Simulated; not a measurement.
# H on a two-dimensional sheet of SnGe of the honeycomb type: a probe moved over the surface at fixed height

Aim: map the energy of H on a two-dimensional sheet of SnGe of the honeycomb type (2 atoms of substrate and one adsorbate in a 1 × 1 cell) over two coordinates, and find its wells, ridges and stiffness.

Computed with an electronic-structure code (DFT PBE+D3(BJ), scalar-relativistic, plane waves, PAW, unless a step's input says otherwise).

6 further runs of the same task are left out: 6 set aside as unsound or not needed. Runs told in other sessions of the task aren't counted.

## Step 1: The starting structure

The structure is trigonal, space group P3m1 (No. 156). The conventional cell has a = 4.338 Å, b = 4.338 Å, c = 18.077 Å, α = 90.00°, β = 90.00°, γ = 120.00°. Ge (site symmetry 3m) has 3 Sn at 2.62 Å and 1 H at 3.30 Å in its first shell of neighbours. Around Sn (site symmetry 3m) lie 3 Ge at 2.62 Å. H (site symmetry 3m) is surrounded by 1 Ge at 3.30 Å.

Coordinates:

```cif
data_structure
_symmetry_space_group_name_H-M 'P 1'
_symmetry_Int_Tables_number 1
_cell_length_a 4.3384
_cell_length_b 4.3384
_cell_length_c 18.0771
_cell_angle_alpha 90.000
_cell_angle_beta 90.000
_cell_angle_gamma 120.000
_cell_volume 294.66
loop_
_atom_site_label
_atom_site_type_symbol
_atom_site_fract_x
_atom_site_fract_y
_atom_site_fract_z
_atom_site_occupancy
Ge1 Ge 0.33333 0.66667 0.26426 1
Sn1 Sn 0.66667 0.33333 0.22127 1
H1 H 0.33333 0.66667 0.44681 1
```

This is the geometry at the first point of the grid.

## Step 2: Plan of the scan

Atoms count from 1 in the order of the input.

H is moved over the surface cell at a fixed height above a rigid substrate; the origin of the map has the adsorbate above Ge1; the height is held at 3.30 Å.

- position of H3 along the first surface vector, from above Ge1: 9 values from 0.000 to 0.889, periodic
- position of H3 along the second surface vector, from above Ge1: 9 values from 0.000 to 0.889, periodic

Nothing else is relaxed. Points are written as (first, second).

The two vectors of the plane (Å): (4.338, 0.000, 0.000); (-2.169, 3.757, 0.000).

Below, 8 of the grid's runs; all are launched alike.

## Step 3: The run at (4/9, 2/9) of the map's two axes

The cell repeats along c, and a dipole correction in the vacuum removes the field between the copies.

input.yaml

```yaml
crystal:
  lattice:
    - [4.33840657, 0.0, 0.0]
    - [-2.169203285, 3.7571703016, 0.0]
    - [0.0, 0.0, 18.077093688]
  atoms:
    - { symbol: Ge, position: [0.3333333333, 0.6666666667, 0.2642622631] }
    - { symbol: Sn, position: [0.6666666667, 0.3333333333, 0.2212745073] }
    - { symbol: H, position: [0.7777777778, 0.8888888889, 0.4468137316], spin: 1.0 }
basis:
  ecutwfc: 420
kpoints:
  mp_grid: { grid: [6, 6, 1] }
hamiltonian:
  xc: pbe
  pseudopotentials: { kind: paw, paw: { folder: soft_1 } }
  dispersion: d3bj
scf:
  occupations: { method: gaussian, width: 0.05 }
output:
  forces: true
  eigenvalues: true
  populations: true
  write_density: true
  write_potential: true
  elf: true
  volumetric_format: npy
magnetization:
  spin_polarized: true
efield:
  axis: 3
  dipole_correction: true
  ramp_width: 0.04
```

Started as:

```bash
$ dft run input.yaml --threads 1 --pin off --max-ram 3072MiB --backend cpu --events-out ev --progress --plain --runs-dir out
```

Standard output:

```text
Warning: RAYON_NUM_THREADS=1 ignored (pool sized by the plan → 1); use --threads N
Engine: dft, aarch64-unknown-linux-gnu
Pseudopotentials: kind: paw
Pseudopotential: Ge, paw, valence charge 14, recommended cutoff 420 eV (normal), <dir>
Pseudopotential: Sn, paw, valence charge 14, recommended cutoff 420 eV (normal), <dir>
Pseudopotential: H, paw, valence charge 1, recommended cutoff 420 eV (normal), <dir>
Functional definition: PBE
  parameter kappa = 0.804
  parameter beta = 0.06672455060314922
  exchange = pbe_x(kappa = kappa, mu = beta*pi^2/3)
  correlation = pbe_c(beta = beta)
Crystal: 3 atoms, lattice volume = 294.659 Å³
Basis set: ecut = 420 eV, 5779 PW (Γ), exchange–correlation on 60×60×250 points (8 copies of the dense FFT grid, shifted against one another)
Bands: 19, of which v1, the nominal top of the filled ones, is band 15 counted from 1 (14 counted from 0)
Symmetry: 2 space group operations
k-points: 13 of 36 (time reversal used)
Non-local potential: Ge, projectors of the file, l = 0: 2, l = 1: 2, l = 2: 3, l = 3: 1
Non-local potential: Sn, projectors of the file, l = 0: 2, l = 1: 2, l = 2: 2, l = 3: 1
Non-local potential: H, projectors of the file, l = 0: 2, l = 1: 1
PAW form: soft (Blöchl's): semilocal exchange-correlation on the pseudo side does not see the compensation charge
PAW one-centre angular grid: Ge, 590 points (default); XC on 64 Gauss nodes
PAW one-centre angular grid: Sn, 590 points (default); XC on 64 Gauss nodes
PAW one-centre angular grid: H, 110 points (default); XC on 64 Gauss nodes
Starting moments: Σ|m| = 1 μB on 1 of 3 sites
Initial wavefunctions: pseudopotential atomic-orbital guess
Functional: x = pbe(κ = 0.804, μ = 0.2195149727645171), c = pbe(β = 0.06672455060314922)
iter 1 solved again at ethr=2.60e-3 eV; its pass at ethr=3.10e-3 eV (dr2=7.54e-1 eV) is discarded
SCF iter   1: F=—  HF=-10332.404009 eV  |F-HF|=—  |Δ(HF+E_count)|=         —  Δρ=6.65e-3 (↑6.65e-3 ↓5.96e-3)  dr2=7.66e-1  dr2_m=8.44e-3  M=1.000 μB ∫|m|=1.006 μB  β_m=1.00  ethr=2.60e-3  p=-0.000 e·Å  D=-2.74e-6 V/Å  ΔV_dip=0.00 eV  dr2_dipole=2.25e-2  V_vac-E_F(+/−)=5.39/5.39 eV  ⟨swp⟩=1.0  Hψ=3624  notcnv=0
efield: sawtooth ramp at fractional position 0.8140 (placed from the atoms, in the widest stretch of the axis that holds none; the zero of the levels goes with the place), width 0.0400; the density the first Hamiltonian is built on has a dipole p = -0.000 e·Å; the dipole correction subtracts the counter field D = -2.74e-6 V/Å, which shifts the + side's vacuum level by +0.00 eV against the − side's; the planar-averaged density in the ramp window peaks in size at 2.5e-6 e/Å³
preconditioner: auto → Resta (q_TF=auto, 1.854 Å⁻¹)  ε∞=1.7  [insulator: Δε(μ)=0.269 eV  Ē_g=7.620 eV  σ=0.050 eV  W_gap=1.00  n_scr=40 (ndim 8)  ℏωp=6.5 eV  f_vac=0.638  D(μ)=0.00/eV (n_scr^D=0)  ε∞_Penn≈1.7  vacuum switching on, ρ_ref=4.2e-3 e/Å³]
spin=Collinear: Resta preconditioning applied to the charge; magnetization (m = ρ↑ − ρ↓) channel mixes plain (no charge-response kernel on spin).
SCF iter   2: F=—  HF=-10332.290747 eV  |F-HF|=—  |Δ(HF+E_count)|=   1.13e-1  Δρ=4.35e-3 (↑4.35e-3 ↓3.95e-3)  dr2=2.56e-1  dr2_m=2.41e-3  M=1.000 μB ∫|m|=1.010 μB  β_m=1.00  ethr=2.60e-3  p=-0.050 e·Å  D=-3.09e-2 V/Å  ΔV_dip=0.56 eV  dr2_dipole=1.93e-3  V_vac-E_F(+/−)=5.28/4.72 eV  ⟨swp⟩=3.2  Hψ=761  notcnv=0  κ⁻¹=1.0e0(r=1)
SCF iter   3: F=—  HF=-10332.249878 eV  |F-HF|=—  |Δ(HF+E_count)|=   4.09e-2  Δρ=2.71e-3 (↑2.71e-3 ↓2.46e-3)  dr2=8.84e-2  dr2_m=8.71e-4  M=1.000 μB ∫|m|=1.014 μB  β_m=1.00  ethr=8.84e-4  p=-0.033 e·Å  D=-2.03e-2 V/Å  ΔV_dip=0.37 eV  dr2_dipole=2.20e-5  V_vac-E_F(+/−)=4.92/4.56 eV  ⟨swp⟩=3.0  Hψ=690  notcnv=0  defer=2  κ⁻¹=1.5e-1(r=2)
SCF iter   4: F=—  HF=-10332.235650 eV  |F-HF|=—  |Δ(HF+E_count)|=   1.42e-2  Δρ=6.99e-4 (↑6.99e-4 ↓6.62e-4)  dr2=4.85e-3  dr2_m=2.50e-5  M=0.999 μB ∫|m|=1.016 μB  β_m=1.00  ethr=3.05e-4  p=-0.025 e·Å  D=-1.51e-2 V/Å  ΔV_dip=0.27 eV  dr2_dipole=9.37e-5  V_vac-E_F(+/−)=4.53/4.25 eV  ⟨swp⟩=3.2  Hψ=950  notcnv=0  defer=9  κ⁻¹=2.1e-3(r=3)
SCF iter   5: F=—  HF=-10332.237023 eV  |F-HF|=—  |Δ(HF+E_count)|=   1.37e-3  Δρ=2.31e-4 (↑2.31e-4 ↓2.23e-4)  dr2=9.98e-4  dr2_m=2.65e-6  M=1.000 μB ∫|m|=1.017 μB  β_m=1.00  ethr=1.67e-5  p=-0.032 e·Å  D=-1.99e-2 V/Å  ΔV_dip=0.36 eV  dr2_dipole=9.54e-5  V_vac-E_F(+/−)=4.55/4.19 eV  ⟨swp⟩=2.4  Hψ=837  notcnv=0  defer=12  κ⁻¹=1.2e-4(r=4)
SCF iter   6: F=—  HF=-10332.237725 eV  |F-HF|=—  |Δ(HF+E_count)|=   7.02e-4  Δρ=1.35e-4 (↑1.35e-4 ↓1.31e-4)  dr2=3.72e-4  dr2_m=5.65e-7  M=1.000 μB ∫|m|=1.017 μB  β_m=1.20  ethr=3.44e-6  p=-0.027 e·Å  D=-1.68e-2 V/Å  ΔV_dip=0.30 eV  dr2_dipole=4.55e-5  V_vac-E_F(+/−)=4.48/4.18 eV  ⟨swp⟩=2.8  Hψ=737  notcnv=0  defer=12
Mixer restart at iter 6: flushing history
spin-set hold released at iteration 6 (site moments contracting): the magnetisation degrees of freedom join the quasi-Newton model from the next iteration; the mixer history was flushed
SCF iter   7: F=—  HF=-10332.238012 eV  |F-HF|=—  |Δ(HF+E_count)|=   2.88e-4  Δρ=8.99e-5 (↑8.99e-5 ↓8.87e-5)  dr2=1.04e-4  dr2_m=3.47e-8  M=1.000 μB ∫|m|=1.017 μB  β_m=1.20  ethr=1.28e-6  p=-0.030 e·Å  D=-1.81e-2 V/Å  ΔV_dip=0.33 eV  dr2_dipole=1.20e-7  V_vac-E_F(+/−)=4.50/4.17 eV  ⟨swp⟩=2.3  Hψ=592  notcnv=0  defer=12  κ⁻¹=1.0e0(r=1)
density mixer auto → broyden: gapped, with many states about μ (density of states about μ 0.38 of a free-electron gas's, 40 screened modes)
SCF iter   8: F=—  HF=-10332.238395 eV  |F-HF|=—  |Δ(HF+E_count)|=   3.82e-4  Δρ=6.05e-5 (↑6.05e-5 ↓6.02e-5)  dr2=4.50e-5  dr2_m=6.78e-9  M=1.000 μB ∫|m|=1.018 μB  β_m=1.20  ethr=3.59e-7  p=-0.029 e·Å  D=-1.81e-2 V/Å  ΔV_dip=0.33 eV  dr2_dipole=6.35e-7  V_vac-E_F(+/−)=4.50/4.17 eV  ⟨swp⟩=1.5  Hψ=556  notcnv=0  defer=12  κ⁻¹=5.7e-2(r=2)
SCF iter   9: F=—  HF=-10332.239137 eV  |F-HF|=—  |Δ(HF+E_count)|=   7.42e-4  Δρ=1.17e-5 (↑1.13e-5 ↓1.17e-5)  dr2=2.41e-6  dr2_m=5.77e-9  M=1.000 μB ∫|m|=1.018 μB  β_m=1.20  ethr=1.55e-7  p=-0.030 e·Å  D=-1.85e-2 V/Å  ΔV_dip=0.33 eV  dr2_dipole=1.07e-7  V_vac-E_F(+/−)=4.51/4.17 eV  ⟨swp⟩=2.2  Hψ=666  notcnv=0  defer=12  κ⁻¹=9.1e-4(r=3)
SCF iter  10: F=—  HF=-10332.239168 eV  |F-HF|=—  |Δ(HF+E_count)|=   3.10e-5  Δρ=4.97e-6 (↑4.97e-6 ↓4.61e-6)  dr2=3.90e-7  dr2_m=1.08e-8  M=1.000 μB ∫|m|=1.018 μB  β_m=1.20  ethr=8.32e-9  p=-0.030 e·Å  D=-1.86e-2 V/Å  ΔV_dip=0.34 eV  dr2_dipole=1.37e-8  V_vac-E_F(+/−)=4.51/4.17 eV  ⟨swp⟩=2.2  Hψ=650  notcnv=0  defer=12  κ⁻¹=2.8e-4(r=4)
SCF iter  11: F=—  HF=-10332.239168 eV  |F-HF|=—  |Δ(HF+E_count)|=   6.66e-7  Δρ=2.70e-6 (↑2.70e-6 ↓2.38e-6)  dr2=9.96e-8  dr2_m=2.92e-9  M=1.000 μB ∫|m|=1.018 μB  β_m=1.20  ethr=3.45e-10  p=-0.030 e·Å  D=-1.87e-2 V/Å  ΔV_dip=0.34 eV  dr2_dipole=1.02e-8  V_vac-E_F(+/−)=4.51/4.17 eV  ⟨swp⟩=15.3  Hψ=3956  notcnv=0  κ⁻¹=2.3e-4(r=5)
iter 12 met the thresholds in force, and the SCF goes on: an eigenvalue changes by 0.96 meV, over its tolerance of 0.50 meV (output.eigenvalues, Limitations)
SCF iter  12: F=-10332.239169 eV  HF=-10332.239169 eV  |F-HF|=6.22e-7  |Δ(HF+E_count)|=   6.39e-7  Δρ=1.20e-6 (↑1.20e-6 ↓1.12e-6)  dr2=1.99e-8  dr2_m=2.13e-10  M=1.000 μB ∫|m|=1.018 μB  β_m=1.20  ethr=3.43e-10  p=-0.031 e·Å  D=-1.88e-2 V/Å  ΔV_dip=0.34 eV  dr2_dipole=1.79e-9  V_vac-E_F(+/−)=4.51/4.17 eV  ⟨swp⟩=11.9  Hψ=3570  notcnv=0  κ⁻¹=4.5e-5(r=6)
SCF iter  13: F=-10332.239170 eV  HF=-10332.239169 eV  |F-HF|=1.27e-7  |Δ(HF+E_count)|=   5.26e-7  Δρ=4.71e-7 (↑4.69e-7 ↓4.71e-7)  dr2=3.80e-9  dr2_m=1.42e-11  M=1.000 μB ∫|m|=1.018 μB  ethr=6.85e-11  p=-0.031 e·Å  D=-1.88e-2 V/Å  ΔV_dip=0.34 eV  dr2_dipole=3.59e-11  V_vac-E_F(+/−)=4.51/4.17 eV  ⟨swp⟩=7.2  Hψ=2949  notcnv=0
SCF 1 converged in 13 iterations: F = -10332.239170 eV  dr2 = 3.80e-9
WARN: The output density's exchange-correlation potential varies sharply where the density is thin. Do not read a vacuum level from v_tot or v_xc, or from such a field of the output density. On a cell that repeats whose density bears no net charge and no dipole along the vacuum's axis use v_es (v_loc + v_h of the components); under efield.dipole_correction with no amplitude use v_es + v_field, which holds any external_charges[].barrier, or the levels of the report's work_function block, which leave it out; under a non-zero efield.amplitude the vacuum is tilted and has no level; on a cell that repeats and bears such a dipole with no correction it is tilted too, and efield.dipole_correction with no amplitude gives each side of its ramp a level where efield: is served; in a cell that repeats whose density bears a net charge (total_charge, or a fill off its count) it is curved and has none; of a slab under crystal.periodic whose density bears no net charge use v_es, which has a level on each side, short of where the two are joined; of another it falls or rises all the way out and has none; of a slab beside external_charges read slab_vacuum_level instead, which it has where they leave it neutral. The grid or the basis barely resolves most such structure, and the values can differ between equally converged runs; as a rule a tighter scf.convergence.dr2_threshold does not remove it. Where the density itself ripples (under the LDA too) a higher basis.ecutwfc lessens it. The files hold the spikes' plane waves up to the density's cutoff. Files: v_tot_of_output_density and the like, and their columns of v_z.tsv (output.write_potential); v_xc_of_output_density and the like, and their columns of v_comp_z.tsv (output.write_potential_components). Measured: with its Gaussian average of σ = 0.25 Å subtracted twice, the exchange-correlation potential is over 0.1 eV at 1459 of the grid points where the equally averaged density (valence and model cores) is under 1e-3 e/Å³, and 2.35 eV at the most among them, at an averaged density of 9.1e-4 e/Å³. The input density's (outcome.potential() and, of a run that writes arrays, v_tot and v_xc) is over 0.1 eV, so measured, at 1436 points of its own thin density, 2.35 eV at the most. See output.write_potential in the manual, Limitations
this state was not tested for a lower state beside it, because the mixer in use, unlike msr1, does not test its closes by its own steps (another_mixer; see scf.mixing.algorithm and scf.lower_state_search)
SCF converged after 13 iterations
an eigenvalue changed by more than its tolerance at an iteration that met the thresholds in force, so the SCF went on 1 time: the last check found none over its tolerance
Magnetization: 0.9998 μB (14.9999 up, 14.0001 down)
Absolute magnetization: 1.0177 μB (∫|ρ↑−ρ↓|, with the PAW one-centre terms)
Spin contamination: 0.0016 ħ² per cell (⟨S²⟩ above its minimum at these occupations)
Per-site moments (μB) at R_I (Å): [(0.0002055999353415764, 1.0818042306735303), (0.00536464267223599, 1.0818042306735303), (0.9316278036560501, 1.5256038322657994)]
Free energy (F): -10332.239170 eV
Harris-Foulkes:  -10332.239169 eV  (|F-HF|=1.27e-7)
Internal energy: -10332.239060 eV  (E = F + TS)
E sigma→0 (E₀):  -10332.239115 eV
Entropy (-TS):   -0.000110 eV (-0.037 meV/atom)
Fermi energy:    -1.929838 eV
Dipole field:    D = -0.018789 V/Å  (p = -0.030596 e·Å, saw-weighted, corrected)
Work function:   Φ+ = 4.5104 eV   Φ− = 4.1708 eV
Levels:          The Fermi level and band energies are counted from a zero that moves with the ramp; work functions are not
--- Per-component energies (eV) ---
  E_band       = -549.211147
  E_kinetic    = 270.107769
  E_local      = -13605.099855  (includes V_loc(G=0)·N_el)
  E_nonlocal   = 360.857818
  E_hartree    = 6594.870162
  E_xc         = -203.705284
  E_vxc        = -152.931087  (∫ρ·V_xc dr)
  E_paw        = -6380.628607  (= ΣΔE_a)
  E_vpaw       = -611.060826  (= ΣTr[D̂ρ^β])
  E_aug_tail   = -0.000418  (compensation charges beyond the density's cutoff)
  E_efield     = 0.000287  (sawtooth field / dipole correction)
  E_vefield    = -0.829174  (∫n·V_field dr)
  E_ewald      = 2631.705184
  E_disp       = -0.346117  (pairwise vdW)
  E_smearing   = -0.000110  (= −TS)
  E_closure    = -0.000000  (closes the sum)
  Σ components = -10332.239170   (vs F -10332.239170, Δ=0.00e0)
--- Forces (eV/Å), atoms counted from 1 ---
  atom   1  Ge    -0.00123067    -0.00071053     0.04218398
  atom   2  Sn     0.00242190     0.00139829    -0.00128424
  atom   3  H     -0.00119656    -0.00069083    -0.04092114
  max |Σ_I F_I| component: 2.14e-5 eV/Å
--- Band table (eV; the first three rows and the last of 26) ---
  k-point 0 ↑: bands = ["-26.1995", "-26.1848", "-26.1847", "-26.1420", "-26.1420", "-23.2514", "-23.2014", "-23.2012", "-23.1328", "-23.1328", "-12.1609", "-5.5471", "-4.9753", "-2.2032", "-2.2029", "-1.5035", "0.3660", "1.7088", "1.7129"]
  k-point 1 ↑: bands = ["-26.1998", "-26.1848", "-26.1846", "-26.1420", "-26.1419", "-23.2477", "-23.2039", "-23.2020", "-23.1336", "-23.1279", "-11.8963", "-5.7657", "-5.1641", "-3.5831", "-2.6719", "-0.1417", "0.3612", "1.7890", "2.3855"]
  k-point 2 ↑: bands = ["-26.2005", "-26.1849", "-26.1842", "-26.1420", "-26.1417", "-23.2403", "-23.2093", "-23.2034", "-23.1353", "-23.1181", "-11.1491", "-7.3968", "-5.0720", "-3.4549", "-3.3303", "-0.6808", "0.0513", "2.3798", "3.0581"]
  k-point 12 ↓: bands = ["-26.2013", "-26.1852", "-26.1838", "-26.1408", "-26.1407", "-23.2335", "-23.2095", "-23.2015", "-23.1350", "-23.1123", "-10.4387", "-8.5402", "-3.5869", "-3.0184", "-1.3019", "-0.2966", "1.6984", "3.1963", "4.2609"]
--- Löwdin populations: 3 sites ---
  site symbol       q [e]    m [muB]
     0     Ge     14.2848    -0.0118
     1     Sn     13.6581     0.0191
     2      H      0.9959     0.9897
  spilling = 0.002107 (of n_electrons = 29.000000)
```

It took 30 s on 1 thread of Arm Neoverse V2, shared host; peak memory 0.48 GiB.

Read from this run: gap on the mesh 0.17 eV (a mesh can miss band crossings, so it may be none); dipole along +c -0.031 e·Å per cell.

Plane-averaged electrostatic potential energy of an electron across the slab, counted from the valence-band top:

(z (Å), V (eV)): (0.00, 4.25), (0.29, 4.25), (0.58, 4.25), (0.87, 4.24), (1.16, 4.23), (1.45, 4.20), (1.74, 4.14), (2.02, 4.02), (2.31, 3.77), (2.60, 3.25), (2.89, 2.19), (3.18, -0.32), (3.47, -3.01), (3.76, -3.96), (4.05, -5.50), (4.34, -7.53), (4.63, -7.43), (4.92, -4.69), (5.21, -2.22), (5.50, 0.21), (5.78, 2.49), (6.07, 3.59), (6.36, 4.12), (6.65, 4.35), (6.94, 4.41), (7.23, 4.34), (7.52, 4.09), (7.81, 3.34), (8.10, 2.77), (8.39, 3.49), (8.68, 4.15), (8.97, 4.40), (9.26, 4.51), (9.54, 4.56), (9.83, 4.58), (10.12, 4.59), (10.41, 4.59), (10.70, 4.59), (10.99, 4.59), (11.28, 4.59), (11.57, 4.59), (11.86, 4.59), (12.15, 4.59), (12.44, 4.59), (12.73, 4.59), (13.02, 4.59), (13.30, 4.59), (13.59, 4.59), (13.88, 4.59)

Site by site:

```
atom  moment in the atom's sphere (μB)  Löwdin electrons
 Ge1                              0.00             14.28
 Sn2                              0.01             13.66
  H3                              0.93              1.00
```

Axes a, b and c in the maps are those of this run's conventional cell (a, b, c = 7.514, 4.338, 18.077 Å).

Density in a lattice plane of the grid's cell (edges 7.51 and 18.08 Å, at 0.000 of the third edge), which holds Ge and Sn and H.

Ten even steps from ' ' (0.00 e/Å³) to '@' (14.54 e/Å³):
```
                    
                    
                    
                    
                    
                    
                    
                    
                    
                    
                    
                    
                    
                    
      ::..  ::@@    
      ==::          
                    
                    
                    
                    
```
Columns run along the first of these edges and rows up along the second, over one cell in 10 and 20 even steps from the bottom left corner. Atoms in the plane (fractional): Ge at (0.67, 0.26), Sn at (0.33, 0.22), H at (0.89, 0.45).

ELF in the same plane.

Ten even steps from ' ' (0.00) to '@' (1.00):
```
                    
                    
                    
                    
                    
                    
                    
                ::++
@@            ..@@@@
@@==          ##@@@@
@@**          %%@@@@
@@              %%@@
          --****::  
    ::::--**++==++..
  ..--  ..**::..==..
  ::--  ..++==----  
  ..++====++::....  
    ::----..        
                    
                    
```
Columns run along the first of these edges and rows up along the second, over one cell in 10 and 20 even steps from the bottom left corner. Atoms in the plane (fractional): Ge at (0.67, 0.26), Sn at (0.33, 0.22), H at (0.89, 0.45).

Both are smooth fields of the valence electrons: close to the nuclei they are not physical.

Spin density (up less down) in a lattice plane of the grid's cell (edges 7.51 and 18.08 Å, at 0.000 of the third edge), which holds Ge and Sn and H.

Values in e/Å³, 12 rows by 6 columns:
```
0.00 0.00 0.00 0.00 0.00 0.00
0.00 0.00 0.00 0.00 0.00 0.00
0.00 0.00 0.00 0.00 0.00 0.00
0.00 0.00 0.00 0.00 0.00 0.00
0.00 0.00 0.00 0.00 0.00 0.00
0.02 0.00 0.00 0.00 0.00 0.04
0.05 0.00 0.00 0.00 0.00 0.16
0.00 0.00 0.00 0.00 0.00 0.00
0.00 0.00 0.00 0.00 0.00 0.00
0.00 0.00 0.00 0.00 0.00 0.00
0.00 0.00 0.00 0.00 0.00 0.00
0.00 0.00 0.00 0.00 0.00 0.00
```
Columns run along the first of these edges and rows up along the second, over one cell in 6 and 12 even steps from the bottom left corner. Atoms in the plane (fractional): Ge at (0.67, 0.26), Sn at (0.33, 0.22), H at (0.89, 0.45).

The highest ELF values outside the cores: 1.00 beside H, off the lines to its neighbours, 1.2 Å from H; 1.00 in the shell around H, 1.0 Å from H; 1.00 at H.

## Step 4: Point (2/9, 6/9) of the map's two axes

input.yaml: that of step 3 with these lines changed.

```diff
@@ -8,3 +8,3 @@
     - { symbol: Sn, position: [0.6666666667, 0.3333333333, 0.2212745073] }
-    - { symbol: H, position: [0.7777777778, 0.8888888889, 0.4468137316], spin: 1.0 }
+    - { symbol: H, position: [0.5555555556, 1.3333333333, 0.4468137316], spin: 1.0 }
 basis:
@@ -23,6 +23,2 @@
   populations: true
-  write_density: true
-  write_potential: true
-  elf: true
-  volumetric_format: npy
 magnetization:
```

Started as:

```bash
$ dft run input.yaml --threads 1 --pin off --max-ram 3072MiB --backend cpu --events-out ev --progress --plain --runs-dir out
```

Standard output, cut to the lines that bear on the results:

```text
[...]
this state was not tested for a lower state beside it, because the mixer in use, unlike msr1, does not test its closes by its own steps (another_mixer; see scf.mixing.algorithm and scf.lower_state_search)
SCF converged after 13 iterations
an eigenvalue changed by more than its tolerance at an iteration that met the thresholds in force, so the SCF went on 1 time: the last check found none over its tolerance
[...]
--- Band table (eV; the first three rows and the last of 40) ---
  k-point 0 ↑: bands = ["-26.2062", "-26.1914", "-26.1913", "-26.1483", "-26.1483", "-23.2590", "-23.2091", "-23.2090", "-23.1409", "-23.1408", "-12.1688", "-5.5324", "-4.9909", "-2.2110", "-2.2105", "-1.5014", "0.3524", "1.7058", "1.7060"]
[...]
--- Löwdin populations: 3 sites ---
  site symbol       q [e]    m [muB]
     0     Ge     14.2823    -0.0027
     1     Sn     13.6589     0.0084
     2      H      0.9977     0.9909
  spilling = 0.002107 (of n_electrons = 29.000000)
```

Wall time 40 s (1 thread of Arm Neoverse V2, shared host); peak memory 0.52 GiB.

This gives gap on the mesh 0.18 eV (a mesh can miss band crossings, so it may be none); dipole along +c -0.032 e·Å per cell.

(Part 1 of 3 ends here.)
